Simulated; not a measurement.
# The series with 48 electrons, Gd¹⁶⁺ to At³⁷⁺

The task here is to estimate one member of a computed series from the others.

Program: a radial shooting solver on a logarithmic mesh, Libxc functionals. Level of theory: scalar-relativistic Kohn-Sham, SCAN, spin-unpolarised, spherical densities, finite nucleus. These are calculated values, not measurements, unless marked.

### The system

```
electrons     : 48
ions          : Gd¹⁶⁺, Tb¹⁷⁺, Dy¹⁸⁺, Ho¹⁹⁺, Er²⁰⁺, Tm²¹⁺, Yb²²⁺, Lu²³⁺, Hf²⁴⁺, Ta²⁵⁺, W²⁶⁺, Re²⁷⁺, Os²⁸⁺, Ir²⁹⁺, Pt³⁰⁺, Au³¹⁺, Hg³²⁺, Tl³³⁺, Pb³⁴⁺, Bi³⁵⁺, Po³⁶⁺, At³⁷⁺
configuration : [Kr] 4d10 4f2
```

The outer shells:

[Kr] 4d10 4f2
```
[Kr] core
4d [↑↓][↑↓][↑↓][↑↓][↑↓]
4f [↑ ][↑ ][  ][  ][  ][  ][  ]
```

Set-up of the first run:

The run's settings:

```text
Z 64
configuration [Kr] 4d10 4f2
relativity scalar-relativistic
functional scan,scan
spin unpolarised
nucleus finite rms 5.1569 fm
c 137.035999084
```

Steps of the session up to this table: Gd¹⁶⁺.

One of the session's tables, all rows but one given; the rest of the session is left out.

It belongs to the step «Gd¹⁶⁺». Sizes of the orbitals, from the radial functions (bohr):

| level | <r> | outermost maximum (interpolated) | 90 % within | nodes |
| --- | --- | --- | --- | --- |
| 2p | ? | ? | ? | ? |
| 3s | 0.2437 | 0.224 | 0.357 | 2 |
| 3p | 0.2425 | 0.220 | 0.363 | 1 |
| 3d | 0.2210 | 0.180 | 0.344 | 0 |
| 4s | 0.5411 | 0.511 | 0.772 | 3 |
| 4p | 0.5667 | 0.531 | 0.817 | 2 |
| 4d | 0.5970 | 0.545 | 0.882 | 1 |
| 4f | 0.6290 | 0.511 | 0.974 | 0 |

**Question.** Estimate the row for 2p.

The run gave: <r>: 0.08237; outermost maximum (interpolated): 0.0640; 90 % within: 0.134; nodes: 0. In the column «<r>» it is the lowest.

Cost: 22 timed runs behind this took 0.07 s of wall time each, on one thread (processor not recorded).
